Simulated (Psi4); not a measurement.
# CHFGaN (SMILES N#[C][GaH][F]): DSD-PBEP86/cc-pVDZ (density fitting for correlation)

Aim: the vertical ionisation energy of CHFGaN at DSD-PBEP86/cc-pVDZ (density fitting for correlation), from 2 runs. 

The calculation is run with Psi4 1.11.

3 further runs of the same task are left out: 2 that didn't finish, 1 set aside as unsound or not needed.

### Step 1. The structure to begin with

The species is CHFGaN (5 atoms), meant as a singlet with charge 0. As SMILES, `N#[C][GaH][F]`. Geometry: relaxed at PBE0-D4/def2-TZVP.

Bond lengths: N1–C2 1.152 Å, C2–Ga3 1.931 Å, Ga3–F4 1.741 Å, Ga3–H5 1.539 Å. Angles: N1–C2–Ga3 177.5°, C2–Ga3–F4 112.3°, C2–Ga3–H5 127.5°, F4–Ga3–H5 120.2°.

### Step 2. A single-point energy at DSD-PBEP86/cc-pVDZ (density fitting for correlation)

Input file chfgan.inp:

```
memory 2200 mb

molecule {
  0 1
  N      1.214000    -1.657200     1.266000
  C      0.641000    -0.864700     0.656300
  Ga    -0.259700     0.519000    -0.345500
  F     -1.724700    -0.053500    -1.092600
  H      0.179200     1.982700    -0.525600
  symmetry c1
}

set {
  basis                cc-pVDZ
  reference            rks
  puream               true
  e_convergence        1e-09
  d_convergence        1e-08
  scf_type             pk
  dft_radial_points    99
  dft_spherical_points 590
  num_frozen_docc      12
}

e, wfn = energy("dsd-pbep86", return_wfn=True)
print_variables()
```

Run with:

```bash
$ psi4 chfgan.inp chfgan.out -n 1
```

chfgan.out:

```text
[...]
  Running in c1 symmetry.
[...]
  Nuclear repulsion =  224.030503645129642
[...]
  Multiplicity = 1
[...]
  Nalpha       = 27
  Nbeta        = 27
[...]
    Number of basis functions: 74
[...]
   @RKS iter   1: -2116.11532295777079   -4.48081e+00   1.37454e-02 ADIIS/DIIS
[...]
   @RKS iter  12: -2116.64903706684709   -2.36469e-11   7.10960e-09 DIIS
[...]
    Orbital Energies [Eh]
    ---------------------
    Doubly Occupied:
       1A   -376.754605     2A    -47.502975     3A    -41.974778
       4A    -41.971199     5A    -41.970744     6A    -25.709005
       7A    -15.164819     8A    -10.903098     9A     -6.187344
      10A     -4.348455    11A     -4.341663    12A     -4.339857
      13A     -1.414024    14A     -1.170292    15A     -1.167833
      16A     -1.164477    17A     -1.163443    18A     -1.156536
      19A     -1.128398    20A     -0.674551    21A     -0.580489
      22A     -0.548440    23A     -0.543587    24A     -0.509513
      25A     -0.467828    26A     -0.449945    27A     -0.445706
[...]
  @RKS Final Energy: -2116.64903706684709
   => Energetics <=
    Nuclear Repulsion Energy =            224.0305036451296417
    One-Electron Energy =               -3394.2295333131960433
    Two-Electron Energy =                1081.4006903293470714
    DFT Exchange-Correlation Energy =     -27.8506977281277557
    Empirical Dispersion Energy =           0.0000000000000000
    VV10 Nonlocal Energy =                  0.0000000000000000
    Total Energy =                      -2116.6490370668470860
[...]
 Multipole Moments:
 ------------------------------------------------------------------------------------
     Multipole            Electronic (a.u.)      Nuclear  (a.u.)        Total (a.u.)
 ------------------------------------------------------------------------------------
 L = 1.  Multiply by 2.5417464519 to convert [e a0] to [Debye]
 Dipole X            :         -1.8774080            2.0203330            0.1429250
 Dipole Y            :          2.5698615           -1.3013557            1.2685058
 Dipole Z            :         -1.9895730            1.6835789           -0.3059941
 Magnitude           :                                                    1.3126945
[...]
```

Run time: 15 s. Hardware: 1 thread of AMD EPYC 7B13 (Zen 3), shared host; peak memory 0.98 GiB.

### Step 3. The doublet cation at the same level

Input file calc.in:

```
memory 2200 mb

molecule m {
  1 2
  N      1.214000    -1.657200     1.266000
  C      0.641000    -0.864700     0.656300
  Ga    -0.259700     0.519000    -0.345500
  F     -1.724700    -0.053500    -1.092600
  H      0.179200     1.982700    -0.525600
  symmetry c1
}

set globals {
  reference uks
  puream true
  e_convergence 1e-09
  d_convergence 1e-08
  scf_type pk
  dft_radial_points 99
  dft_spherical_points 590
  num_frozen_docc 12
  maxiter 100
}

e, wfn = energy('dsd-pbep86/cc-pVDZ', return_wfn=True)
print_variables()
```

Run with:

```bash
$ psi4 calc.in calc.out -n 1
```

calc.out:

```text
[...]
  Running in c1 symmetry.
[...]
  Nuclear repulsion =  224.030503645129642
[...]
  Multiplicity = 2
[...]
  Nalpha       = 27
  Nbeta        = 26
[...]
    Number of basis functions: 74
[...]
   @UKS iter   1: -2115.64840686086336   -4.01389e+00   1.36238e-02 DIIS/ADIIS
[...]
   @UKS iter  27: -2116.18786973505121   -2.72848e-12   5.34274e-09 DIIS
[...]
   @S^2 Observed:                8.673222314E-01
[...]
    Orbital Energies [Eh]
    ---------------------
    Alpha Occupied:
       1A   -376.964977     2A    -47.713039     3A    -42.184553
       4A    -42.181846     5A    -42.180557     6A    -25.885953
       7A    -15.590863     8A    -11.275102     9A     -6.397100
      10A     -4.556790    11A     -4.553069    12A     -4.548537
      13A     -1.587493    14A     -1.525008    15A     -1.382194
      16A     -1.376914    17A     -1.372594    18A     -1.372311
      19A     -1.363079    20A     -1.037777    21A     -0.911433
      22A     -0.832283    23A     -0.831617    24A     -0.758826
      25A     -0.717633    26A     -0.712224    27A     -0.663017
    Alpha Virtual:
[...]
  @UKS Final Energy: -2116.18786973505121
   => Energetics <=
    Nuclear Repulsion Energy =            224.0305036451296417
    One-Electron Energy =               -3381.1789797205401555
    Two-Electron Energy =                1068.7067080781771438
    DFT Exchange-Correlation Energy =     -27.7461017378179697
    Empirical Dispersion Energy =           0.0000000000000000
    VV10 Nonlocal Energy =                  0.0000000000000000
    Total Energy =                      -2116.1878697350512084
[...]
 Multipole Moments:
 ------------------------------------------------------------------------------------
     Multipole            Electronic (a.u.)      Nuclear  (a.u.)        Total (a.u.)
 ------------------------------------------------------------------------------------
 L = 1.  Multiply by 2.5417464519 to convert [e a0] to [Debye]
 Dipole X            :          0.1398135            2.0203330            2.1601465
 Dipole Y            :          0.6081645           -1.3013557           -0.6931912
 Dipole Z            :         -0.1014368            1.6835789            1.5821421
 Magnitude           :                                                    2.7658490
[...]
```

It took 29 s on 1 thread of AMD EPYC 7B13 (Zen 3), shared host; peak memory 0.98 GiB.

### Step 4. Summary of results

At DSD-PBEP86/cc-pVDZ (density fitting for correlation), 12 core orbitals frozen:

```
                                                                quantity           value
                                            singlet CHFGaN: total energy  -2116.93847 Eh
                       singlet CHFGaN: HOMO energy (SCF part's orbitals)       -12.13 eV
                       singlet CHFGaN: LUMO energy (SCF part's orbitals)        -0.70 eV
                     singlet CHFGaN: HOMO–LUMO gap (SCF part's orbitals)        11.43 eV
                                            doublet cation: total energy  -2116.45798 Eh
doublet cation: HOMO energy (SCF part's orbitals) (highest over α and β)       -17.90 eV
 doublet cation: LUMO energy (SCF part's orbitals) (lowest over α and β)       -11.74 eV
                                                    doublet cation: ⟨S²⟩           0.867
                      vertical ionisation energy (to the doublet cation)       13.075 eV
```

What this shows: The vertical ionisation energy comes to 13.07 eV (302 kcal/mol). The negative HOMO energy of the first species, 12.13 eV, lies 0.95 eV below that difference. ⟨S²⟩ (doublet cation) is 0.87 where a pure doublet has 0.75: the reference is spin-contaminated.
